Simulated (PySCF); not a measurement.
# MP2/ccECP-cc-pVDZ (core potential) run of C2H4GaN (SMILES N=C=[CH][GaH2])

What is the vertical ionisation energy of C2H4GaN at MP2/ccECP-cc-pVDZ (core potential)? Input form: a Python script.

Program for the calculation: PySCF 2.14.0.

## 1. Starting point

C2H4GaN has 8 atoms, charge 0, and is taken as a singlet. As SMILES, `N=C=[CH][GaH2]`. The shape is that of a PBE0-D4/def2-TZVP optimisation.

Bond lengths: N1–C2 1.214 Å, C2–C3 1.309 Å, C3–Ga4 1.931 Å, N1–H5 1.014 Å, C3–H6 1.084 Å, Ga4–H7 1.565 Å, Ga4–H8 1.565 Å. Angles: N1–C2–C3 173.8°, C2–C3–Ga4 119.1°, C2–N1–H5 119.2°, C2–C3–H6 118.2°, Ga4–C3–H6 122.7°, C3–Ga4–H7 118.3°, C3–Ga4–H8 118.1°, H7–Ga4–H8 123.7°.

## 2. The energy at MP2/ccECP-cc-pVDZ (core potential)

File geometry.xyz:

```xyz
8

N      0.336900     2.061700    -0.854600
C      0.365600     1.114900    -0.096000
C      0.472300     0.025700     0.622800
Ga    -0.381300    -1.593600     0.007200
H     -0.411400     2.740600    -0.770200
H      1.040500     0.073900     1.545200
H     -0.231900    -2.886400     0.876300
H     -1.190600    -1.536800    -1.330700
```

File job.py:

```python
from pyscf import gto, mp

system = gto.M(
    atom='geometry.xyz',
    max_memory=1860,
    basis='ccecp-cc-pvdz',
    ecp={'N': 'ccecp', 'C': 'ccecp', 'Ga': 'ccecp', 'H': 'ccecp'},
    verbose=4,
)

hf = system.RHF()
hf.conv_tol = 1e-10
hf.kernel()
if not hf.converged:
    hf = hf.newton().run(hf.mo_coeff, hf.mo_occ)

pt = mp.MP2(hf).run()
energy = pt.e_tot
print('E = %.10f Eh' % energy)
```

Launch:

```
OMP_NUM_THREADS=1 python job.py
```

Output:

```text
PySCF version 2.14.0

[INPUT] num. atoms = 8
[INPUT] num. electrons = 20
[INPUT] charge = 0
[INPUT] spin (= nelec alpha-beta = 2S) = 0
[INPUT] symmetry False subgroup None
[INPUT] Mole.unit = angstrom
[INPUT] Symbol           X                Y                Z      unit          X                Y                Z       unit  Magmom
[INPUT]  1 N      0.336900000000   2.061700000000  -0.854600000000 AA    0.636648731366   3.896048351016  -1.614959946053 Bohr   0.0
[INPUT]  2 C      0.365600000000   1.114900000000  -0.096000000000 AA    0.690883871141   2.106855656278  -0.181413707958 Bohr   0.0
[INPUT]  3 C      0.472300000000   0.025700000000   0.622800000000 AA    0.892517648632   0.048565961401   1.176921430379 Bohr   0.0
[INPUT]  4 Ga    -0.381300000000  -1.593600000000   0.007200000000 AA   -0.720552571297  -3.011467552107   0.013606028097 Bohr   0.0
[INPUT]  5 H     -0.411400000000   2.740600000000  -0.770200000000 AA   -0.777433327646   5.178983416983  -1.455467061140 Bohr   0.0
[INPUT]  6 H      1.040500000000   0.073900000000   1.545200000000 AA    1.966260032610   0.139650760605   2.920004807678 Bohr   0.0
[INPUT]  7 H     -0.231900000000  -2.886400000000   0.876300000000 AA   -0.438227488287  -5.454505485945   1.655967002956 Bohr   0.0
[INPUT]  8 H     -1.190600000000  -1.536800000000  -1.330700000000 AA   -2.249907923907  -2.904131108232  -2.514658553959 Bohr   0.0

nuclear repulsion = 42.7440369784355
number of shells = 32
number of NR pGTOs = 228
number of NR cGTOs = 72
basis = ccecp-cc-pvdz
ecp = {'N': 'ccecp', 'C': 'ccecp', 'Ga': 'ccecp', 'H': 'ccecp'}

******** <class 'pyscf.scf.hf.RHF'> ********
method = RHF
initial guess = minao
damping factor = 0
level_shift factor = 0
DIIS = <class 'pyscf.scf.diis.CDIIS'>
diis_start_cycle = 1
diis_space = 8
diis_damp = 0
SCF conv_tol = 1e-10
SCF conv_tol_grad = None
SCF max_cycles = 50
direct_scf = True
direct_scf_tol = 1e-13
Set gradient conv threshold to 1e-05
Initial guess from minao.
init E= -24.7186083235216
  HOMO = -0.280773079206385  LUMO = -0.0122640498771451  gap/eV = 7.30650
cycle= 1 E= -24.9407962058197  delta_E= -0.222  |g|= 0.374  |ddm|= 4.88
  HOMO = -0.333196048889876  LUMO = 0.041125394335799  gap/eV = 10.18581
cycle= 2 E= -24.9835715885842  delta_E= -0.0428  |g|= 0.133  |ddm|= 0.999
  HOMO = -0.351165293607349  LUMO = 0.0462410932461539  gap/eV = 10.81398
cycle= 3 E= -24.9888328105097  delta_E= -0.00526  |g|= 0.0519  |ddm|= 0.291
  HOMO = -0.351140287762781  LUMO = 0.0476919235089615  gap/eV = 10.85278
cycle= 4 E= -24.9899440919574  delta_E= -0.00111  |g|= 0.0158  |ddm|= 0.124
  HOMO = -0.348601594060033  LUMO = 0.0481333129648032  gap/eV = 10.79571
cycle= 5 E= -24.9901023392951  delta_E= -0.000158  |g|= 0.0074  |ddm|= 0.0383
  HOMO = -0.349753042776161  LUMO = 0.0476146682292498  gap/eV = 10.81293
cycle= 6 E= -24.9901598125775  delta_E= -5.75e-05  |g|= 0.00326  |ddm|= 0.0266
  HOMO = -0.350014911682897  LUMO = 0.0476122111341182  gap/eV = 10.81999
cycle= 7 E= -24.9901722995717  delta_E= -1.25e-05  |g|= 0.00114  |ddm|= 0.014
  HOMO = -0.349892377848835  LUMO = 0.0476141326845163  gap/eV = 10.81670
cycle= 8 E= -24.9901732727202  delta_E= -9.73e-07  |g|= 0.000239  |ddm|= 0.00522
  HOMO = -0.349938357908252  LUMO = 0.0476099284601266  gap/eV = 10.81784
cycle= 9 E= -24.9901733173039  delta_E= -4.46e-08  |g|= 5.57e-05  |ddm|= 0.00144
  HOMO = -0.349934612321569  LUMO = 0.0476088752635697  gap/eV = 10.81771
cycle= 10 E= -24.9901733197078  delta_E= -2.4e-09  |g|= 1.48e-05  |ddm|= 0.000381
  HOMO = -0.349936021225047  LUMO = 0.0476093309863104  gap/eV = 10.81776
cycle= 11 E= -24.9901733198961  delta_E= -1.88e-10  |g|= 4.71e-06  |ddm|= 6.67e-05
  HOMO = -0.349936456505548  LUMO = 0.0476095611839176  gap/eV = 10.81778
cycle= 12 E= -24.9901733199162  delta_E= -2.01e-11  |g|= 1.84e-06  |ddm|= 1.96e-05
  HOMO = -0.34993639207309  LUMO = 0.0476096779796373  gap/eV = 10.81778
Extra cycle  E= -24.990173319918  delta_E= -1.8e-12  |g|= 8.17e-07  |ddm|= 8.07e-06
converged SCF energy = -24.990173319918

******** <class 'pyscf.mp.mp2.RMP2'> ********
nocc = 10, nmo = 72
E(RMP2) = -25.4560409173252  E_corr = -0.465867597407181
E(SCS-RMP2) = -25.4534226056993  E_corr = -0.463249285781348
E_corr(same-spin) = -0.110529035893003
E_corr(oppo-spin) = -0.355338561514178
E = -25.4560409173 Eh
```

It took 4.8 s on 1 thread of Arm Neoverse V1, shared host; peak memory 0.16 GiB.

## 3. The doublet cation at the same level

File input.py:

```python
from pyscf import gto, scf, mp

molecule = gto.Mole()
molecule.atom = '''
N      0.636649     3.896048    -1.614960
C      0.690884     2.106856    -0.181414
C      0.892518     0.048566     1.176921
Ga    -0.720553    -3.011468     0.013606
H     -0.777433     5.178983    -1.455467
H      1.966260     0.139651     2.920005
H     -0.438227    -5.454505     1.655967
H     -2.249908    -2.904131    -2.514659
'''
molecule.ecp = 'ccecp'
molecule.charge = 1
molecule.spin = 1
molecule.verbose = 3
molecule.unit = 'bohr'
molecule.max_memory = 1860
molecule.basis = 'ccecp-cc-pvdz'
molecule.build()

mf = scf.UHF(molecule)
mf.conv_tol = 1e-10
mf.kernel()
if not mf.converged:
    mf = mf.newton().run(mf.mo_coeff, mf.mo_occ)

pt = mp.MP2(mf).run()
etot = pt.e_tot
print('E = %.10f Eh' % etot)
```

Launch:

```
OMP_NUM_THREADS=1 python input.py
```

Output:

```text
converged SCF energy = -24.695455522532  <S^2> = 0.8939067  2S+1 = 2.1390715
E(UMP2) = -25.1195698386052  E_corr = -0.424114316073212
E(SCS-UMP2) = -25.1172250824339  E_corr = -0.421769559901853
E = -25.1195698386 Eh
```

Run time: 6 s. Hardware: 1 thread of Arm Neoverse V1, shared host; peak memory 0.16 GiB.

## 4. What came out

Level: MP2/ccECP-cc-pVDZ (core potential).

```
                                                                  quantity         value
                                             singlet C2H4GaN: total energy  -25.45604 Eh
                     singlet C2H4GaN: dipole moment (Hartree–Fock density)        1.58 D
                      singlet C2H4GaN: HOMO energy (Hartree–Fock orbitals)      -9.52 eV
                      singlet C2H4GaN: LUMO energy (Hartree–Fock orbitals)       1.30 eV
                    singlet C2H4GaN: HOMO–LUMO gap (Hartree–Fock orbitals)      10.82 eV
                                       singlet C2H4GaN: correlation energy    -465.9 mEh
                                              doublet cation: total energy  -25.11957 Eh
doublet cation: HOMO energy (Hartree–Fock orbitals) (highest over α and β)     -16.12 eV
 doublet cation: LUMO energy (Hartree–Fock orbitals) (lowest over α and β)      -6.64 eV
                                        doublet cation: correlation energy    -424.1 mEh
                         doublet cation: ⟨S²⟩ of the reference determinant         0.894
                        vertical ionisation energy (to the doublet cation)      9.156 eV
```

What this shows: Removing an electron at fixed nuclei costs 9.16 eV (211 kcal/mol). Mulliken charges (singlet C2H4GaN) of the mean-field density run from -0.68 on C3 to +0.42 on Ga4. ⟨S²⟩ (doublet cation) is 0.89 where a pure doublet has 0.75: the reference is spin-contaminated. Mulliken charges (doublet cation) of the mean-field density run from -0.37 on C3 to +0.49 on Ga4; they depend strongly on the basis.
